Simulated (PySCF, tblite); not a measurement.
# C₃H₅B: diradical character, part 2 of 3

tblite 0.8.0 and PySCF 2.14.0. Atoms count from 0.

### 10 Diradical character: BP86/3-21G, geometry of multiplicity 3

The job: settings as JSON, then the geometry in Å.

```
{"job": {"kind": "bs", "xc": "BP86", "basis": "3-21G", "rks": true, "grid": 1, "x2c": false}, "charge": 0, "high_spin_multiplicity": 3}
B      1.975975    -0.142865    -0.718169
C      0.825669    -0.065811     0.268140
C     -0.518975    -0.686908    -0.149221
C     -0.409094     0.777978    -0.075012
H      1.027136    -0.138375     1.345996
H     -1.052321    -1.217843     0.643742
H     -0.569671    -1.160204    -1.132200
H     -0.867953     1.296043     0.771400
H     -0.383644     1.349971    -1.005035
```

Method: BP86/3-21G high-spin, broken-symmetry and restricted single points, gas phase.

Log:

```text
high-spin state, multiplicity 3
final grid: 33080 points
cycle   1  E = -141.1439110835  dE =  2.967e-01  |g| = 2.234e-01  |ddm| = 2.193e+00
cycle   2  E = -141.0950230427  dE =  4.889e-02  |g| = 3.690e-01  |ddm| = 8.750e-01
cycle   3  E = -141.1733172671  dE = -7.829e-02  |g| = 3.188e-02  |ddm| = 4.970e-01
cycle   4  E = -141.1741003185  dE = -7.831e-04  |g| = 1.130e-02  |ddm| = 9.293e-02
cycle   5  E = -141.1741980479  dE = -9.773e-05  |g| = 5.261e-03  |ddm| = 2.542e-02
cycle   6  E = -141.1742127789  dE = -1.473e-05  |g| = 1.479e-03  |ddm| = 7.215e-03
cycle   7  E = -141.1742143418  dE = -1.563e-06  |g| = 1.855e-04  |ddm| = 3.947e-03
cycle   8  E = -141.1742144460  dE = -1.042e-07  |g| = 5.991e-05  |ddm| = 1.779e-03
cycle   9  E = -141.1742144571  dE = -1.113e-08  |g| = 6.266e-05  |ddm| = 6.330e-04
cycle  10  E = -141.1742144613  dE = -4.165e-09  |g| = 1.391e-05  |ddm| = 2.518e-04
converged SCF energy = -141.1742144613

broken-symmetry state, M_S = 0, start: spins of the second site flipped
final grid: 33080 points
cycle   1  E = -141.2171503760  dE = -5.835e-02  |g| = 4.686e-02  |ddm| = 9.061e-01
cycle   2  E = -141.2204582911  dE = -3.308e-03  |g| = 2.816e-02  |ddm| = 4.699e-01
cycle   3  E = -141.2211676336  dE = -7.093e-04  |g| = 2.385e-02  |ddm| = 1.075e-01
cycle   4  E = -141.2217495291  dE = -5.819e-04  |g| = 5.580e-03  |ddm| = 5.160e-02
cycle   5  E = -141.2220819216  dE = -3.324e-04  |g| = 3.797e-03  |ddm| = 8.143e-02
cycle   6  E = -141.2222520109  dE = -1.701e-04  |g| = 2.570e-03  |ddm| = 6.194e-02
cycle   7  E = -141.2223561119  dE = -1.041e-04  |g| = 1.319e-03  |ddm| = 6.466e-02
cycle   8  E = -141.2223967709  dE = -4.066e-05  |g| = 7.595e-04  |ddm| = 4.114e-02
cycle   9  E = -141.2224189441  dE = -2.217e-05  |g| = 5.159e-04  |ddm| = 3.451e-02
cycle  10  E = -141.2224358542  dE = -1.691e-05  |g| = 3.392e-04  |ddm| = 4.471e-02
cycle  11  E = -141.2224416964  dE = -5.842e-06  |g| = 2.140e-04  |ddm| = 3.147e-02
cycle  12  E = -141.2224432310  dE = -1.535e-06  |g| = 1.108e-04  |ddm| = 3.938e-02
cycle  13  E = -141.2224415621  dE =  1.669e-06  |g| = 1.157e-04  |ddm| = 2.097e-02
cycle  14  E = -141.2224434183  dE = -1.856e-06  |g| = 1.103e-04  |ddm| = 2.746e-02
cycle  15  E = -141.2224434539  dE = -3.563e-08  |g| = 4.770e-05  |ddm| = 2.526e-03
cycle  16  E = -141.2224434582  dE = -4.352e-09  |g| = 2.283e-05  |ddm| = 7.243e-04
converged SCF energy = -141.2224434582

<S^2> high spin = 2.0044, broken symmetry = 0.0000
E(HS) - E(BS) = 10585.04 cm-1
J_noodleman = -10585.04 cm-1
J_unprojected = -5292.52 cm-1
J_yamaguchi = -5281.00 cm-1

restricted closed-shell singlet
final grid: 33080 points
cycle   1  E = -141.2201036071  dE = -6.013e-03  |g| = 7.404e-02  |ddm| = 1.212e+00
cycle   2  E = -141.2177818002  dE =  2.322e-03  |g| = 1.175e-01  |ddm| = 5.860e-01
cycle   3  E = -141.2223901492  dE = -4.608e-03  |g| = 1.259e-02  |ddm| = 2.184e-01
cycle   4  E = -141.2224365438  dE = -4.639e-05  |g| = 4.784e-03  |ddm| = 4.256e-02
cycle   5  E = -141.2224429699  dE = -6.426e-06  |g| = 1.140e-03  |ddm| = 7.295e-03
cycle   6  E = -141.2224434446  dE = -4.747e-07  |g| = 1.955e-04  |ddm| = 2.399e-03
cycle   7  E = -141.2224434591  dE = -1.451e-08  |g| = 2.852e-05  |ddm| = 3.976e-04
cycle   8  E = -141.2224434593  dE = -2.650e-10  |g| = 1.204e-05  |ddm| = 8.973e-05
converged SCF energy = -141.2224434593
```

Wall time 3.5 s (1 thread of Arm Neoverse V2, shared host).

The broken-symmetry state collapsed to a closed shell, so its J has no meaning.

J and the spin gap of this run are not to be taken as properties: the basis is very small.

From this job:

```csv
quantity,value
closed shell less high spin,-30.3 kcal/mol
```

### 11 Diradical character: CASSCF and SC-NEVPT2/def2-SVP (2,2) in dimethylsulfoxide, geometry of multiplicity 3

The job, as its differences from that of step 10:

```diff
@@ -1,2 +1,2 @@
-{"job": {"kind": "bs", "xc": "BP86", "basis": "3-21G", "rks": true, "grid": 1, "x2c": false}, "charge": 0, "high_spin_multiplicity": 3}
+{"job": {"kind": "cas", "basis": "def2-SVP", "active": "magnetic", "max": 8, "thr": 0.02, "orbitals": "low", "xc": "B3LYP", "solvent": "dimethylsulfoxide"}, "charge": 0, "high_spin_multiplicity": 3}
 B      1.975975    -0.142865    -0.718169
```

Level: CASSCF and SC-NEVPT2/def2-SVP spin states, IEF-PCM dimethylsulfoxide.

Log:

```text
start orbitals: natural orbitals of the high-spin B3LYP determinant (converged)
active space: 2 electrons in 2 orbitals, 13 closed; orbitals optimised for multiplicities 1
macro   0  E = -140.9399600945  dE =  0.000e+00  |g| = 6.389e-01
macro   1  E = -140.9720936763  dE = -3.213e-02  |g| = 1.039e-01
macro   2  E = -140.9744344142  dE = -2.341e-03  |g| = 5.260e-02
macro   3  E = -140.9746666177  dE = -2.322e-04  |g| = 1.558e-02
macro   4  E = -140.9746921806  dE = -2.556e-05  |g| = 5.166e-03
macro   5  E = -140.9746944994  dE = -2.319e-06  |g| = 1.307e-03
macro   6  E = -140.9746947142  dE = -2.148e-07  |g| = 3.462e-04
macro   7  E = -140.9746947566  dE = -4.242e-08  |g| = 2.314e-04
CASSCF converged, mean energy = -140.9746947566
2S+1 = 3  root 0  E(CAS) = -140.87215834  E(NEVPT2) = -141.34964541  occupations 1.000 1.000
2S+1 = 1  root 0  E(CAS) = -140.97469476  E(NEVPT2) = -141.42628257  occupations 1.911 0.089
2S+1 = 1  root 1  E(CAS) = -140.68354625  E(NEVPT2) = -141.24895402  occupations 1.010 0.990
2S+1 = 1  root 2  E(CAS) = -140.51785601  E(NEVPT2) = -141.10327652  occupations 1.911 0.089
D(spin-spin) = -0.5460 cm-1, E/D = 0.038
D(spin-orbit) = -0.0001 cm-1, D(total) = -0.5459 cm-1, E/D = 0.038
```

It took 3.7 s on 1 thread of Arm Neoverse V2, shared host; peak memory 0.44 GiB.

The solvent's field is frozen at that of the high-spin determinant; only differences between these total energies have meaning.

J and the spin gap of this run are not to be taken as properties: the orbitals were optimised for multiplicity 1 alone, so the other state lies too high.

### 12 Diradical character: r2SCAN/def2-SVP, other SCF options, geometry of multiplicity 3

The job: settings as JSON, then the geometry in Å.

```
{"job": {"kind": "bs", "xc": "r2SCAN", "basis": "def2-SVP", "rks": true, "grid": 2, "scf": {"max_cycle": 98}}, "charge": 0, "high_spin_multiplicity": 3}
B      1.975975    -0.142865    -0.718169
C      1.630883    -0.119749    -0.422276
C     -0.518975    -0.686908    -0.149221
C     -0.409094     0.777978    -0.075012
H      1.027136    -0.138375     1.345996
H     -1.052321    -1.217843     0.643742
H     -0.569671    -1.160204    -1.132200
H     -0.867953     1.296043     0.771400
H     -0.383644     1.349971    -1.005035
```

With the program's defaults for keys left out, this is: r2SCAN/def2-SVP high-spin, broken-symmetry and restricted single points, gas phase.

Log:

```text
high-spin state, multiplicity 3
final grid: 71696 points
cycle   1  E = -136.0838102258  dE =  2.110e+00  |g| = 6.311e-01  |ddm| = 3.929e+00
cycle   2  E = -135.8743878421  dE =  2.094e-01  |g| = 7.388e-01  |ddm| = 2.454e+00
cycle   3  E = -136.2265613991  dE = -3.522e-01  |g| = 3.630e-01  |ddm| = 2.561e+00
cycle   4  E = -136.2204679656  dE =  6.093e-03  |g| = 3.089e-01  |ddm| = 2.398e+00
cycle   5  E = -136.2987369520  dE = -7.827e-02  |g| = 1.764e-01  |ddm| = 2.378e+00
cycle   6  E = -136.3237438278  dE = -2.501e-02  |g| = 1.035e-01  |ddm| = 2.616e-01
cycle   7  E = -136.3332767669  dE = -9.533e-03  |g| = 5.735e-02  |ddm| = 2.076e-01
cycle   8  E = -136.3348288709  dE = -1.552e-03  |g| = 5.135e-02  |ddm| = 1.704e-01
cycle   9  E = -136.3368940217  dE = -2.065e-03  |g| = 1.378e-02  |ddm| = 1.248e-01
cycle  10  E = -136.3371172631  dE = -2.232e-04  |g| = 3.673e-03  |ddm| = 4.401e-02
cycle  11  E = -136.3371439445  dE = -2.668e-05  |g| = 3.456e-03  |ddm| = 2.246e-02
cycle  12  E = -136.3371635360  dE = -1.959e-05  |g| = 3.606e-03  |ddm| = 1.511e-02
cycle  13  E = -136.3371450563  dE =  1.848e-05  |g| = 3.473e-03  |ddm| = 1.361e-02
cycle  14  E = -136.3370486864  dE =  9.637e-05  |g| = 2.124e-03  |ddm| = 1.040e-01
cycle  15  E = -136.3370335506  dE =  1.514e-05  |g| = 1.115e-03  |ddm| = 6.742e-02
cycle  16  E = -136.3370348273  dE = -1.277e-06  |g| = 2.222e-04  |ddm| = 7.528e-03
cycle  17  E = -136.3370347279  dE =  9.937e-08  |g| = 2.925e-04  |ddm| = 1.695e-03
cycle  18  E = -136.3370346402  dE =  8.766e-08  |g| = 1.063e-04  |ddm| = 7.674e-03
cycle  19  E = -136.3370346419  dE = -1.703e-09  |g| = 3.849e-05  |ddm| = 6.200e-04
converged SCF energy = -136.3370346419

broken-symmetry state, M_S = 0, start: spins of the second site flipped
final grid: 71696 points
cycle   1  E = -136.3469566331  dE = -1.473e-02  |g| = 4.086e-02  |ddm| = 7.568e-01
cycle   2  E = -136.3460605568  dE =  8.961e-04  |g| = 5.676e-02  |ddm| = 1.932e-01
cycle   3  E = -136.3475781065  dE = -1.518e-03  |g| = 3.275e-02  |ddm| = 1.329e-01
cycle   4  E = -136.3482026091  dE = -6.245e-04  |g| = 9.700e-03  |ddm| = 5.885e-02
cycle   5  E = -136.3482798091  dE = -7.720e-05  |g| = 3.173e-03  |ddm| = 2.674e-02
cycle   6  E = -136.3483087425  dE = -2.893e-05  |g| = 2.712e-03  |ddm| = 1.460e-02
cycle   7  E = -136.3482891290  dE =  1.961e-05  |g| = 2.412e-03  |ddm| = 9.931e-03
cycle   8  E = -136.3482269162  dE =  6.221e-05  |g| = 7.381e-04  |ddm| = 5.577e-02
cycle   9  E = -136.3482244130  dE =  2.503e-06  |g| = 1.791e-04  |ddm| = 1.371e-02
cycle  10  E = -136.3482244327  dE = -1.972e-08  |g| = 7.281e-05  |ddm| = 1.014e-03
cycle  11  E = -136.3482244372  dE = -4.546e-09  |g| = 3.332e-05  |ddm| = 3.039e-04
converged SCF energy = -136.3482244372

<S^2> high spin = 2.0069, broken symmetry = 0.7875
E(HS) - E(BS) = 2455.88 cm-1
J_noodleman = -2455.88 cm-1
J_unprojected = -1227.94 cm-1
J_yamaguchi = -2014.11 cm-1

restricted closed-shell singlet
final grid: 71696 points
cycle   1  E = -135.8260561934  dE =  3.694e-01  |g| = 8.245e-01  |ddm| = 3.814e+00
cycle   2  E = -135.5698027886  dE =  2.563e-01  |g| = 1.370e+00  |ddm| = 4.444e+00
cycle   3  E = -136.1861095591  dE = -6.163e-01  |g| = 4.507e-01  |ddm| = 1.765e+00
cycle   4  E = -136.1777134775  dE =  8.396e-03  |g| = 4.460e-01  |ddm| = 3.226e+00
cycle   5  E = -136.3007645899  dE = -1.231e-01  |g| = 2.713e-01  |ddm| = 1.669e+00
cycle   6  E = -136.3266907915  dE = -2.593e-02  |g| = 9.975e-02  |ddm| = 6.970e-01
cycle   7  E = -136.3290753853  dE = -2.385e-03  |g| = 3.687e-02  |ddm| = 2.032e-01
cycle   8  E = -136.3296191191  dE = -5.437e-04  |g| = 2.204e-02  |ddm| = 5.697e-02
cycle   9  E = -136.3297689122  dE = -1.498e-04  |g| = 1.492e-02  |ddm| = 2.239e-02
cycle  10  E = -136.3299069251  dE = -1.380e-04  |g| = 2.939e-03  |ddm| = 4.394e-02
cycle  11  E = -136.3299109354  dE = -4.010e-06  |g| = 1.207e-03  |ddm| = 5.115e-03
cycle  12  E = -136.3299118145  dE = -8.791e-07  |g| = 2.227e-04  |ddm| = 4.392e-03
cycle  13  E = -136.3299118266  dE = -1.205e-08  |g| = 4.290e-05  |ddm| = 2.580e-04
cycle  14  E = -136.3299118277  dE = -1.167e-09  |g| = 4.015e-06  |ddm| = 1.496e-04
converged SCF energy = -136.3299118277
```

Wall time 21 s (1 thread of Arm Neoverse V2, shared host); peak memory 0.44 GiB.

What is wrong: the input is at fault (atoms too close), so its values are no properties of the molecule.

### 13 Diradical character: CASSCF and SC-NEVPT2/def2-SVP (2,2), geometry of multiplicity 1

The job: settings as JSON, then the geometry in Å.

```
{"job": {"kind": "cas", "basis": "def2-SVP", "active": "magnetic"}, "charge": 0, "high_spin_multiplicity": 3}
B      1.905376    -0.125541    -0.757755
C      0.811654    -0.071875     0.306394
C     -0.511125    -0.692539    -0.140267
C     -0.397809     0.779246    -0.067413
H      1.067089    -0.145846     1.369711
H     -1.075434    -1.227997     0.627098
H     -0.540120    -1.156083    -1.132318
H     -0.881937     1.315143     0.752689
H     -0.350572     1.337479    -1.008498
```

Level: CASSCF and SC-NEVPT2/def2-SVP spin states, gas phase.

Log:

```text
start orbitals: natural orbitals of the high-spin HF determinant (converged)
active space: 2 electrons in 2 orbitals, 13 closed; orbitals optimised for multiplicities 3 1
macro   0  E = -140.9390047878  dE =  0.000e+00  |g| = 1.464e-01
macro   1  E = -140.9428739092  dE = -3.869e-03  |g| = 4.239e-02
macro   2  E = -140.9432976153  dE = -4.237e-04  |g| = 1.800e-02
macro   3  E = -140.9433259319  dE = -2.832e-05  |g| = 5.514e-03
macro   4  E = -140.9433303780  dE = -4.446e-06  |g| = 1.482e-03
macro   5  E = -140.9433310808  dE = -7.028e-07  |g| = 5.018e-04
macro   6  E = -140.9433311492  dE = -6.837e-08  |g| = 2.212e-04
CASSCF converged, mean energy = -140.9433311492
2S+1 = 3  root 0  E(CAS) = -140.92180450  E(NEVPT2) = -141.37219231  occupations 1.000 1.000
2S+1 = 1  root 0  E(CAS) = -140.96485780  E(NEVPT2) = -141.42267072  occupations 1.901 0.099
2S+1 = 1  root 1  E(CAS) = -140.78716468  E(NEVPT2) = -141.28649623  occupations 1.009 0.991
2S+1 = 1  root 2  E(CAS) = -140.65424467  E(NEVPT2) = -141.14938722  occupations 1.901 0.099
D(spin-spin) = -0.3759 cm-1, E/D = 0.230
D(spin-orbit) = -0.0005 cm-1, D(total) = -0.3757 cm-1, E/D = 0.229
```

Wall time 1.3 s (1 thread of Arm Neoverse V2, shared host); peak memory 0.44 GiB.

Key values:

```csv
quantity,value
low less high spin (NEVPT2),-31.7 kcal/mol
diradical index y0,0.10
zero-field D,-0.376 cm⁻¹
```

### 14 Diradical character: CASSCF and SC-NEVPT2/def2-SVP (2,2), geometry of multiplicity 1

The job, as its differences from that of step 13:

```diff
@@ -1,2 +1,2 @@
-{"job": {"kind": "cas", "basis": "def2-SVP", "active": "magnetic"}, "charge": 0, "high_spin_multiplicity": 3}
+{"job": {"kind": "cas", "basis": "def2-SVP", "active": "natural", "max": 6, "thr": 0.006, "orbitals": "low"}, "charge": 0, "high_spin_multiplicity": 3}
 B      1.905376    -0.125541    -0.757755
```

Level: CASSCF and SC-NEVPT2/def2-SVP spin states, gas phase.

Log:

```text
start orbitals: natural orbitals of the high-spin HF determinant (converged)
active space: 2 electrons in 2 orbitals, 13 closed; orbitals optimised for multiplicities 1
macro   0  E = -140.9530343156  dE =  0.000e+00  |g| = 2.923e-01
macro   1  E = -140.9697607744  dE = -1.673e-02  |g| = 7.078e-02
macro   2  E = -140.9712260016  dE = -1.465e-03  |g| = 3.966e-02
macro   3  E = -140.9713895813  dE = -1.636e-04  |g| = 1.226e-02
macro   4  E = -140.9714160433  dE = -2.646e-05  |g| = 2.990e-03
macro   5  E = -140.9714174117  dE = -1.368e-06  |g| = 1.083e-03
macro   6  E = -140.9714176737  dE = -2.620e-07  |g| = 4.838e-04
macro   7  E = -140.9714177239  dE = -5.027e-08  |g| = 2.932e-04
CASSCF converged, mean energy = -140.9714177239
2S+1 = 3  root 0  E(CAS) = -140.86984837  E(NEVPT2) = -141.34639626  occupations 1.000 1.000
2S+1 = 1  root 0  E(CAS) = -140.97141772  E(NEVPT2) = -141.42300597  occupations 1.909 0.091
2S+1 = 1  root 1  E(CAS) = -140.67983578  E(NEVPT2) = -141.24428483  occupations 1.001 0.999
2S+1 = 1  root 2  E(CAS) = -140.51552440  E(NEVPT2) = -141.09907462  occupations 1.909 0.091
D(spin-spin) = -0.5517 cm-1, E/D = 0.036
D(spin-orbit) = -0.0001 cm-1, D(total) = -0.5516 cm-1, E/D = 0.036
```

Run time: 0.7 s. Hardware: 1 thread of Arm Neoverse V2, shared host; peak memory 0.44 GiB.

J and the spin gap of this run are not to be taken as properties: the orbitals were optimised for multiplicity 1 alone, so the other state lies too high.

### 15 Diradical character: HF/def2-SVP, geometry of multiplicity 1

The job, as its differences from that of step 14:

```diff
@@ -1,2 +1,2 @@
-{"job": {"kind": "cas", "basis": "def2-SVP", "active": "natural", "max": 6, "thr": 0.006, "orbitals": "low"}, "charge": 0, "high_spin_multiplicity": 3}
+{"job": {"kind": "bs", "xc": "HF", "basis": "def2-SVP", "rks": true, "grid": 1}, "charge": 0, "high_spin_multiplicity": 3}
 B      1.905376    -0.125541    -0.757755
```

Method: HF/def2-SVP high-spin, broken-symmetry and restricted single points, gas phase.

Log:

```text
high-spin state, multiplicity 3
final grid: 71696 points
cycle   1  E = -140.8160348234  dE =  8.987e-01  |g| = 2.714e-01  |ddm| = 2.321e+00
cycle   2  E = -140.8986718154  dE = -8.264e-02  |g| = 1.295e-01  |ddm| = 7.255e-01
cycle   3  E = -140.9168284667  dE = -1.816e-02  |g| = 6.024e-02  |ddm| = 2.809e-01
cycle   4  E = -140.9241009604  dE = -7.272e-03  |g| = 2.699e-02  |ddm| = 1.821e-01
cycle   5  E = -140.9261549042  dE = -2.054e-03  |g| = 9.847e-03  |ddm| = 1.017e-01
cycle   6  E = -140.9263948864  dE = -2.400e-04  |g| = 3.076e-03  |ddm| = 3.375e-02
cycle   7  E = -140.9264117529  dE = -1.687e-05  |g| = 1.042e-03  |ddm| = 9.034e-03
cycle   8  E = -140.9264137440  dE = -1.991e-06  |g| = 4.161e-04  |ddm| = 2.917e-03
cycle   9  E = -140.9264142265  dE = -4.824e-07  |g| = 2.309e-04  |ddm| = 1.338e-03
cycle  10  E = -140.9264144418  dE = -2.153e-07  |g| = 1.816e-04  |ddm| = 7.767e-04
cycle  11  E = -140.9264146639  dE = -2.221e-07  |g| = 1.590e-04  |ddm| = 8.712e-04
cycle  12  E = -140.9264149693  dE = -3.055e-07  |g| = 1.400e-04  |ddm| = 1.323e-03
cycle  13  E = -140.9264154060  dE = -4.367e-07  |g| = 1.154e-04  |ddm| = 2.228e-03
cycle  14  E = -140.9264158467  dE = -4.407e-07  |g| = 8.303e-05  |ddm| = 3.054e-03
cycle  15  E = -140.9264161180  dE = -2.713e-07  |g| = 4.556e-05  |ddm| = 3.326e-03
cycle  16  E = -140.9264161752  dE = -5.717e-08  |g| = 2.007e-05  |ddm| = 1.785e-03
cycle  17  E = -140.9264161802  dE = -5.035e-09  |g| = 7.750e-06  |ddm| = 5.172e-04
converged SCF energy = -140.9264161802

broken-symmetry state, M_S = 0, start: spins of the second site flipped
final grid: 33080 points
cycle   1  E = -140.9320049868  dE = -3.463e-02  |g| = 6.404e-02  |ddm| = 2.961e-01
cycle   2  E = -140.9439451415  dE = -1.194e-02  |g| = 4.104e-02  |ddm| = 1.665e-01
cycle   3  E = -140.9527391028  dE = -8.794e-03  |g| = 1.895e-02  |ddm| = 2.144e-01
cycle   4  E = -140.9544369810  dE = -1.698e-03  |g| = 1.027e-02  |ddm| = 8.434e-02
cycle   5  E = -140.9550984270  dE = -6.614e-04  |g| = 3.185e-03  |ddm| = 7.749e-02
cycle   6  E = -140.9551534034  dE = -5.498e-05  |g| = 1.162e-03  |ddm| = 2.265e-02
cycle   7  E = -140.9551600767  dE = -6.673e-06  |g| = 4.426e-04  |ddm| = 8.660e-03
cycle   8  E = -140.9551606912  dE = -6.146e-07  |g| = 1.985e-04  |ddm| = 2.489e-03
cycle   9  E = -140.9551607739  dE = -8.268e-08  |g| = 8.475e-05  |ddm| = 5.655e-04
cycle  10  E = -140.9551607946  dE = -2.072e-08  |g| = 3.695e-05  |ddm| = 3.587e-04
cycle  11  E = -140.9551607994  dE = -4.762e-09  |g| = 2.461e-05  |ddm| = 1.567e-04
converged SCF energy = -140.9551607994

<S^2> high spin = 2.0044, broken symmetry = 0.3801
E(HS) - E(BS) = 6308.71 cm-1
J_noodleman = -6308.71 cm-1
J_unprojected = -3154.36 cm-1
J_yamaguchi = -3883.97 cm-1

restricted closed-shell singlet
final grid: 33080 points
cycle   1  E = -140.9505465803  dE = -1.136e-02  |g| = 3.666e-02  |ddm| = 4.437e-01
cycle   2  E = -140.9511935144  dE = -6.469e-04  |g| = 1.360e-02  |ddm| = 1.226e-01
cycle   3  E = -140.9512744451  dE = -8.093e-05  |g| = 5.448e-03  |ddm| = 4.107e-02
cycle   4  E = -140.9512907664  dE = -1.632e-05  |g| = 7.553e-04  |ddm| = 2.434e-02
cycle   5  E = -140.9512912318  dE = -4.654e-07  |g| = 1.946e-04  |ddm| = 4.139e-03
cycle   6  E = -140.9512912572  dE = -2.535e-08  |g| = 7.754e-05  |ddm| = 5.509e-04
cycle   7  E = -140.9512912622  dE = -4.998e-09  |g| = 2.370e-05  |ddm| = 2.596e-04
converged SCF energy = -140.9512912622
```

It took 0.7 s on 1 thread of Arm Neoverse V2, shared host; peak memory 0.44 GiB.

J and the spin gap of this run are not to be taken as properties: the broken-symmetry state has ⟨S²⟩ 0.38 where antiparallel sites give about 1.0, so the electrons meant to stay apart are largely paired.

Key values:

```csv
quantity,value
closed shell less high spin,-15.6 kcal/mol
```

(Continued in part 3 of 3.)
